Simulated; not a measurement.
# CHClGeNO (SMILES O=C=[N][GeH][Cl]), step by step, part 2 of 2

Earlier steps stand in the parts before.

## 6. Overview of the runs

```csv
run,level,broken bond,fragment atoms,partner,energy (Eh),⟨S²⟩,wall time
1,"U-wB97X-V/def2-SVP (paw set gaussian, start density atoms)",–,–,base,-2705.068271,0.754,4.6 min
2,"wB97X-V/def2-SVP (paw set gaussian, start density atoms)",–,–,cation,-2704.778796,–,2.4 min
3,"wB97X-V/def2-SVP (paw set gaussian, start density atoms)",–,–,anion,-2705.166404,–,3.4 min
4,"wB97X-V/def2-SVP (paw set gaussian, start density atoms)","(4, 3)","(4, 5, 6)",fragment,-2537.142636,–,24 s
5,"U-wB97X-V/def2-SVP (paw set gaussian, start density atoms)","(4, 3)","(1, 2, 3)",fragment,-167.815043,0.767,100 s
6,"wB97X-V/def2-SVP (paw set gaussian, start density atoms)","(5, 4)","(1, 2, 3, 4, 6)",fragment,-2245.044177,–,65 s
7,"U-wB97X-V/def2-SVP (paw set gaussian, start density atoms)","(2, 1)","(2, 3, 4, 5, 6)",fragment,-2629.864317,0.753,3.8 min
8,"UPBE/def2-SVP (paw set gaussian, start density atoms)",–,–,base,-2704.708006,0.752,3.9 s
9,"PBE/def2-SVP (paw set gaussian, start density atoms)",–,–,cation,-2704.419087,–,2.1 s
10,"PBE/def2-SVP (paw set gaussian, start density atoms)",–,–,anion,-2704.801584,–,2.1 s
11,"PBE/def2-SVP (paw set gaussian, start density atoms)","(4, 3)","(4, 5, 6)",fragment,-2536.901819,–,0.64 s
12,"UPBE/def2-SVP (paw set gaussian, start density atoms)","(4, 3)","(1, 2, 3)",fragment,-167.698037,0.755,0.92 s
13,"UPBE/def2-SVP (paw set gaussian, start density atoms)","(5, 4)",(5),fragment,-459.797020,0.752,0.3 s
14,"PBE/def2-SVP (paw set gaussian, start density atoms)","(5, 4)","(1, 2, 3, 4, 6)",fragment,-2244.805220,–,1.1 s
15,"UPBE/def2-SVP (paw set gaussian, start density atoms)","(2, 1)","(2, 3, 4, 5, 6)",fragment,-2629.538095,0.752,2.8 s
16,"UPBE/def2-SVP (paw set gaussian, start density atoms)","(2, 1)",(1),fragment,-74.914670,2.002,0.28 s
17,"UB3LYP/def2-SVP (paw set gaussian, start density atoms)",–,–,base,-2705.443288,0.752,6 s
18,"B3LYP/def2-SVP (paw set gaussian, start density atoms)",–,–,cation,-2705.150171,–,3.3 s
19,"B3LYP/def2-SVP (paw set gaussian, start density atoms)",–,–,anion,-2705.542946,–,3.3 s
20,"B3LYP/def2-SVP (paw set gaussian, start density atoms)","(4, 3)","(4, 5, 6)",fragment,-2537.468989,–,0.95 s
21,"UB3LYP/def2-SVP (paw set gaussian, start density atoms)","(4, 3)","(1, 2, 3)",fragment,-167.873750,0.763,0.9 s
22,"UB3LYP/def2-SVP (paw set gaussian, start density atoms)","(5, 4)",(5),fragment,-460.006005,0.752,0.26 s
23,"B3LYP/def2-SVP (paw set gaussian, start density atoms)","(5, 4)","(1, 2, 3, 4, 6)",fragment,-2245.343031,–,1.8 s
24,"UB3LYP/def2-SVP (paw set gaussian, start density atoms)","(2, 1)","(2, 3, 4, 5, 6)",fragment,-2630.211632,0.752,4.2 s
25,"UB3LYP/def2-SVP (paw set gaussian, start density atoms)","(2, 1)",(1),fragment,-75.000759,2.002,0.14 s
26,"UHF/def2-SVP (paw set gaussian, start density atoms)",–,–,base,-2702.137626,0.757,2.2 s
27,"HF/def2-SVP (paw set gaussian, start density atoms)",–,–,cation,-2701.859539,–,1.2 s
28,"HF/def2-SVP (paw set gaussian, start density atoms)",–,–,anion,-2702.203032,–,1.2 s
29,"HF/def2-SVP (paw set gaussian, start density atoms)","(4, 3)","(4, 5, 6)",fragment,-2535.052696,–,0.36 s
30,"UHF/def2-SVP (paw set gaussian, start density atoms)","(4, 3)","(1, 2, 3)",fragment,-166.991782,0.851,0.24 s
31,"UHF/def2-SVP (paw set gaussian, start density atoms)","(5, 4)",(5),fragment,-459.319303,0.755,0.06 s
32,"HF/def2-SVP (paw set gaussian, start density atoms)","(5, 4)","(1, 2, 3, 4, 6)",fragment,-2242.736988,–,0.72 s
33,"UHF/def2-SVP (paw set gaussian, start density atoms)","(2, 1)","(2, 3, 4, 5, 6)",fragment,-2627.285359,0.757,1.7 s
34,"UHF/def2-SVP (paw set gaussian, start density atoms)","(2, 1)",(1),fragment,-74.720101,2.005,0.06 s
35,"UMP2/def2-SVP (paw set gaussian, start density atoms)",–,–,base,-2702.931010,0.757,2.8 s
36,"MP2/def2-SVP (paw set gaussian, start density atoms)",–,–,cation,-2702.654244,–,1.8 s
37,"MP2/def2-SVP (paw set gaussian, start density atoms)",–,–,anion,-2703.014511,–,1.9 s
38,"MP2/def2-SVP (paw set gaussian, start density atoms)","(4, 3)","(4, 5, 6)",fragment,-2535.393049,–,0.48 s
39,"UMP2/def2-SVP (paw set gaussian, start density atoms)","(4, 3)","(1, 2, 3)",fragment,-167.408551,0.851,0.44 s
40,"UMP2/def2-SVP (paw set gaussian, start density atoms)","(5, 4)",(5),fragment,-459.428240,0.755,0.08 s
41,"MP2/def2-SVP (paw set gaussian, start density atoms)","(5, 4)","(1, 2, 3, 4, 6)",fragment,-2243.401513,–,1 s
42,"UMP2/def2-SVP (paw set gaussian, start density atoms)","(2, 1)","(2, 3, 4, 5, 6)",fragment,-2627.882741,0.757,2.2 s
43,"UMP2/def2-SVP (paw set gaussian, start density atoms)","(2, 1)",(1),fragment,-74.821402,2.005,0.06 s
44,"U-wB97M-V/def2-SVP (paw set gaussian, start density atoms)",–,–,base,-2705.204932,0.753,26 s
45,"wB97M-V/def2-SVP (paw set gaussian, start density atoms)",–,–,cation,-2704.916111,–,13 s
46,"wB97M-V/def2-SVP (paw set gaussian, start density atoms)",–,–,anion,-2705.301795,–,14 s
47,"wB97M-V/def2-SVP (paw set gaussian, start density atoms)","(4, 3)","(4, 5, 6)",fragment,-2537.269907,–,4.2 s
48,"U-wB97M-V/def2-SVP (paw set gaussian, start density atoms)","(4, 3)","(1, 2, 3)",fragment,-167.825347,0.765,3.3 s
49,"U-wB97M-V/def2-SVP (paw set gaussian, start density atoms)","(5, 4)",(5),fragment,-459.967660,0.751,1 s
50,"wB97M-V/def2-SVP (paw set gaussian, start density atoms)","(5, 4)","(1, 2, 3, 4, 6)",fragment,-2245.134067,–,8.4 s
51,"U-wB97M-V/def2-SVP (paw set gaussian, start density atoms)","(2, 1)","(2, 3, 4, 5, 6)",fragment,-2629.995884,0.753,17 s
52,"U-wB97M-V/def2-SVP (paw set gaussian, start density atoms)","(2, 1)",(1),fragment,-74.980200,2.003,0.38 s
53,"UCCSD(T)/def2-SVP (paw set gaussian, start density atoms)",–,–,base,-2702.970112,0.757,54 s
54,"CCSD(T)/def2-SVP (paw set gaussian, start density atoms)",–,–,cation,-2702.692264,–,15 s
55,"CCSD(T)/def2-SVP (paw set gaussian, start density atoms)",–,–,anion,-2703.056634,–,15 s
56,"CCSD(T)/def2-SVP (paw set gaussian, start density atoms)","(4, 3)","(4, 5, 6)",fragment,-2535.421516,–,0.78 s
57,"UCCSD(T)/def2-SVP (paw set gaussian, start density atoms)","(4, 3)","(1, 2, 3)",fragment,-167.444847,0.851,1.1 s
58,"UCCSD(T)/def2-SVP (paw set gaussian, start density atoms)","(5, 4)",(5),fragment,-459.445994,0.755,0.22 s
59,"CCSD(T)/def2-SVP (paw set gaussian, start density atoms)","(5, 4)","(1, 2, 3, 4, 6)",fragment,-2243.432239,–,6 s
60,"UCCSD(T)/def2-SVP (paw set gaussian, start density atoms)","(2, 1)","(2, 3, 4, 5, 6)",fragment,-2627.925432,0.757,23 s
61,"UCCSD(T)/def2-SVP (paw set gaussian, start density atoms)","(2, 1)",(1),fragment,-74.837469,2.005,0.18 s
62,"U-r2SCAN/def2-SVP (paw set gaussian, start density atoms)",–,–,base,-2705.271485,0.753,13 s
63,"r2SCAN/def2-SVP (paw set gaussian, start density atoms)",–,–,cation,-2704.975201,–,5.7 s
64,"r2SCAN/def2-SVP (paw set gaussian, start density atoms)",–,–,anion,-2705.366058,–,5.7 s
65,"r2SCAN/def2-SVP (paw set gaussian, start density atoms)","(4, 3)","(4, 5, 6)",fragment,-2537.369230,–,2 s
66,"U-r2SCAN/def2-SVP (paw set gaussian, start density atoms)","(4, 3)","(1, 2, 3)",fragment,-167.788272,0.763,2.5 s
67,"U-r2SCAN/def2-SVP (paw set gaussian, start density atoms)","(5, 4)",(5),fragment,-459.959987,0.753,0.82 s
68,"r2SCAN/def2-SVP (paw set gaussian, start density atoms)","(5, 4)","(1, 2, 3, 4, 6)",fragment,-2245.201261,–,3.6 s
69,"U-r2SCAN/def2-SVP (paw set gaussian, start density atoms)","(2, 1)","(2, 3, 4, 5, 6)",fragment,-2630.066938,0.753,9 s
70,"U-r2SCAN/def2-SVP (paw set gaussian, start density atoms)","(2, 1)",(1),fragment,-74.963589,2.003,0.42 s
71,"UPBE0-D4/def2-SVP (paw set gaussian, start density atoms)",–,–,base,-2704.795549,0.753,6.6 s
72,"PBE0-D4/def2-SVP (paw set gaussian, start density atoms)",–,–,cation,-2704.502446,–,3.3 s
73,"PBE0-D4/def2-SVP (paw set gaussian, start density atoms)",–,–,anion,-2704.891329,–,3.6 s
74,"PBE0-D4/def2-SVP (paw set gaussian, start density atoms)","(4, 3)","(4, 5, 6)",fragment,-2536.992737,–,1 s
75,"UPBE0-D4/def2-SVP (paw set gaussian, start density atoms)","(4, 3)","(1, 2, 3)",fragment,-167.688435,0.766,0.94 s
76,"UPBE0-D4/def2-SVP (paw set gaussian, start density atoms)","(5, 4)",(5),fragment,-459.838528,0.752,0.26 s
77,"PBE0-D4/def2-SVP (paw set gaussian, start density atoms)","(5, 4)","(1, 2, 3, 4, 6)",fragment,-2244.849645,–,2 s
78,"UPBE0-D4/def2-SVP (paw set gaussian, start density atoms)","(2, 1)","(2, 3, 4, 5, 6)",fragment,-2629.633671,0.753,5.1 s
79,"UPBE0-D4/def2-SVP (paw set gaussian, start density atoms)","(2, 1)",(1),fragment,-74.924897,2.002,0.14 s
80,"USVWN5/def2-SVP (paw set gaussian, start density atoms)",–,–,base,-2699.451853,0.751,2.1 s
81,"SVWN5/def2-SVP (paw set gaussian, start density atoms)",–,–,cation,-2699.163969,–,1.3 s
82,"SVWN5/def2-SVP (paw set gaussian, start density atoms)",–,–,anion,-2699.546902,–,1.3 s
83,"SVWN5/def2-SVP (paw set gaussian, start density atoms)","(4, 3)","(4, 5, 6)",fragment,-2532.762213,–,0.44 s
84,"USVWN5/def2-SVP (paw set gaussian, start density atoms)","(4, 3)","(1, 2, 3)",fragment,-166.556108,0.754,0.74 s
85,"USVWN5/def2-SVP (paw set gaussian, start density atoms)","(5, 4)",(5),fragment,-458.486443,0.751,0.22 s
86,"SVWN5/def2-SVP (paw set gaussian, start density atoms)","(5, 4)","(1, 2, 3, 4, 6)",fragment,-2240.839767,–,0.78 s
87,"USVWN5/def2-SVP (paw set gaussian, start density atoms)","(2, 1)","(2, 3, 4, 5, 6)",fragment,-2624.722196,0.751,1.9 s
88,"USVWN5/def2-SVP (paw set gaussian, start density atoms)","(2, 1)",(1),fragment,-74.429220,2.002,0.14 s
```

## 7. Summary of results

The summary covers parts 1 to 2.

| quantity | value |
| --- | --- |
| O atom, run 88: total energy | -74.42922 Eh |
| O atom, run 88: ⟨S²⟩ | 2.002 |
| dissociation energy of the Cl5–Ge4 bond into doublet Cl and singlet CHGeNO (shapes relaxed at wB97X-V/def2-SVP, no zero-point term), UPBE/def2-SVP | 2.878 eV |
| dissociation energy of the C2–O1 bond into doublet CHClGeN and triplet O (shapes relaxed at wB97X-V/def2-SVP, no zero-point term), UPBE/def2-SVP | 6.945 eV |
| dissociation energy of the Cl5–Ge4 bond into doublet Cl and singlet CHGeNO (shapes relaxed at wB97X-V/def2-SVP, no zero-point term), UMP2/def2-SVP | 2.755 eV |
| dissociation energy of the C2–O1 bond into doublet CHClGeN and triplet O (shapes relaxed at wB97X-V/def2-SVP, no zero-point term), U-wB97M-V/def2-SVP | 6.227 eV |
| dissociation energy of the Cl5–Ge4 bond into doublet Cl and singlet CHGeNO (shapes relaxed at wB97X-V/def2-SVP, no zero-point term), USVWN5/def2-SVP | 3.419 eV |
| adiabatic ionisation energy (to the singlet cation, shapes relaxed at wB97X-V/def2-SVP, no zero-point term), UMP2/def2-SVP | 7.531 eV |
| adiabatic ionisation energy (to the singlet cation, shapes relaxed at wB97X-V/def2-SVP, no zero-point term), UCCSD(T)/def2-SVP | 7.561 eV |
| adiabatic ionisation energy (to the singlet cation, shapes relaxed at wB97X-V/def2-SVP, no zero-point term), UPBE0-D4/def2-SVP | 7.976 eV |

What this shows: At UPBE/def2-SVP: the dissociation energy of the Cl5–Ge4 bond into doublet Cl and singlet CHGeNO (shapes relaxed at wB97X-V/def2-SVP, no zero-point term) is 2.88 eV (66 kcal/mol). At UPBE/def2-SVP: the dissociation energy of the C2–O1 bond into doublet CHClGeN and triplet O (shapes relaxed at wB97X-V/def2-SVP, no zero-point term) is 6.95 eV (160 kcal/mol). At UMP2/def2-SVP: the dissociation energy of the Cl5–Ge4 bond into doublet Cl and singlet CHGeNO (shapes relaxed at wB97X-V/def2-SVP, no zero-point term) is 2.76 eV (64 kcal/mol). At U-wB97M-V/def2-SVP: the dissociation energy of the C2–O1 bond into doublet CHClGeN and triplet O (shapes relaxed at wB97X-V/def2-SVP, no zero-point term) is 6.23 eV (601 kJ/mol). At USVWN5/def2-SVP: the dissociation energy of the Cl5–Ge4 bond into doublet Cl and singlet CHGeNO (shapes relaxed at wB97X-V/def2-SVP, no zero-point term) is 3.42 eV (79 kcal/mol). At UMP2/def2-SVP: the adiabatic ionisation energy (to the singlet cation, shapes relaxed at wB97X-V/def2-SVP, no zero-point term) is 7.53 eV (174 kcal/mol). Totals of different functionals can't be ranked against each other. In runs 38, 41, 56, 59 the log says that unrestricted orbitals would lower the reference, so the values rest on an unstable closed-shell determinant (other closed-shell runs at this shape may share the fault). Spin contamination of the reference: run 39 ⟨S²⟩ = 0.85, run 57 ⟨S²⟩ = 0.85, run 30 ⟨S²⟩ = 0.85. All runs together took 23 min, the longest 4.6 min.

Hardware used for the timed runs behind this: one thread of Arm Neoverse V2. The hosts were shared, and the program was a development build.
